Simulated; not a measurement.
# Ge2H6 (digermane) at HF/6-31G(d) (spherical functions)

Aim: the electronic atomisation energy of Ge2H6 (digermane) at HF/6-31G* (spherical functions), from 3 runs. 

The results are computed with an electronic-structure code.

39 further runs of the same task are left out: 39 set aside as unsound or not needed.

## Step 1: The structure to begin with

The species is Ge2H6 (8 atoms), meant as a singlet with charge 0. SMILES: `[GeH3][GeH3]`. The shape is that of a PBE0-D4/def2-TZVP optimisation.

Bond lengths: Ge1–Ge2 2.420 Å, Ge1–H3 1.537 Å, Ge1–H4 1.537 Å, Ge1–H5 1.537 Å, Ge2–H6 1.537 Å, Ge2–H7 1.537 Å, Ge2–H8 1.537 Å. Some angles: Ge1–Ge2–H6 110.3°, Ge1–Ge2–H7 110.3°, Ge1–Ge2–H8 110.3°, Ge2–Ge1–H3 110.3°, Ge2–Ge1–H4 110.3°, Ge2–Ge1–H5 110.3°, H6–Ge2–H7 108.6°, H6–Ge2–H8 108.6°, H7–Ge2–H8 108.6°, H3–Ge1–H4 108.6°.

## Step 2: A single-point energy at HF/6-31G(d) (spherical functions)

The input, run.yaml:

```yaml
crystal:
  periodic: [false, false, false]
  atoms:
    - {symbol: Ge, position_ang: [-0.569150, 0.281910, -1.029950]}
    - {symbol: Ge, position_ang: [0.569150, -0.281910, 1.029950]}
    - {symbol: H, position_ang: [-0.360530, -0.825230, -2.075830]}
    - {symbol: H, position_ang: [-2.077470, 0.442320, -0.780090]}
    - {symbol: H, position_ang: [-0.023210, 1.601970, -1.597890]}
    - {symbol: H, position_ang: [0.367430, 0.829100, 2.073090]}
    - {symbol: H, position_ang: [2.076310, -0.450460, 0.778490]}
    - {symbol: H, position_ang: [0.017470, -1.597700, 1.602230]}
basis:
  gaussian:
    orbitals: 6-31G_st_-spherical.json
hamiltonian:
  xc: hf
accuracy: high
output:
  orbitals: {seedname: orbitals}
```

The basis set 6-31G* is read from a file made from the Basis Set Exchange's data (not shown).

The run is started by

```console
$ dft run run.yaml --threads 1 --pin off --max-ram 3480MiB --events-out events.jsonl --progress --plain --runs-dir runs
```

The log of the run:

```text
Warning: RAYON_NUM_THREADS=1 ignored (pool sized by the plan → 1); use --threads N
Functional definition: HF
  name "HF"
  exchange = exact_x
  correlation = 0
1611 factors; integrals over basis functions are off by at most 8.5e-9 eV
mean field evaluation 1: about -113025.0858 eV, gradient 1.2e1 eV
mean field evaluation 2: about -113025.1321 eV, gradient 1.2e1 eV
mean field evaluation 4: about -113025.8957 eV, gradient 2.1e0 eV
mean field evaluation 8: about -113025.9021 eV, gradient 1.6e-4 eV
mean field -113025.90210950 eV, -4153.6252908160 hartree, gradient 1.9e-8 eV, S^2 0.000000; 0 other end points of the search recorded, 0 dependent functions left out
reference -113025.90210950 eV, -4153.6252908160 hartree; 35, 35 occupied and 41, 41 virtual orbitals, 1611 factors
Total energy: -113025.90210950 eV, -4153.6252908160 hartree
```

Wall time 1.6 s (1 thread of Intel Xeon 6975P-C (Granite Rapids), shared host); peak memory 0.23 GiB.

## Step 3: The Ge atom at the same level

The input, job.yaml:

```yaml
crystal:
  periodic: [false, false, false]
  atoms:
    - symbol: Ge
      position_ang: [0.000000, 0.000000, 0.000000]
basis:
  gaussian: {orbitals: 6-31G_st_-spherical.json}
accuracy: high
hamiltonian: {xc: hf}
magnetization: {spin_polarized: true, initial_magnetization: 2}
```

The basis set 6-31G* is read from a file made from the Basis Set Exchange's data (not shown).

Run the same way, it converges to -2075.03570 Eh (log not shown).

## Step 4: The H atom, same level

The input, in.yaml:

```yaml
basis:
  gaussian: {orbitals: "6-31G*"}
crystal:
  periodic: [false, false, false]
  atoms:
    - {symbol: H, position_ang: [0.000000, 0.000000, 0.000000]}
magnetization: {spin_polarized: true, initial_magnetization: 1}
hamiltonian: {xc: hf}
accuracy: high
```

Run the same way, it converges to -0.49823 Eh (log not shown).

## Step 5: Results

Level: HF/6-31G* (spherical functions).

| quantity | value |
| --- | --- |
| molecule: total energy | -4153.62529 Eh |
| molecule: HOMO energy | -10.60 eV |
| molecule: LUMO energy | 3.29 eV |
| molecule: HOMO–LUMO gap | 13.89 eV |
| Ge atom: total energy | -2075.03570 Eh |
| Ge atom: ⟨S²⟩ | 2.008 |
| H atom: total energy | -0.49823 Eh |
| H atom: ⟨S²⟩ | 0.750 |
| electronic atomisation energy | 15.361 eV |

In words: Taking the molecule apart into free atoms costs 15.36 eV (1482 kJ/mol), before zero-point energy and without spin-orbit coupling. Hartree–Fock lacks the correlation of the bonding pairs, which as a rule makes this value much too low; in minimal bases other errors can mask that.
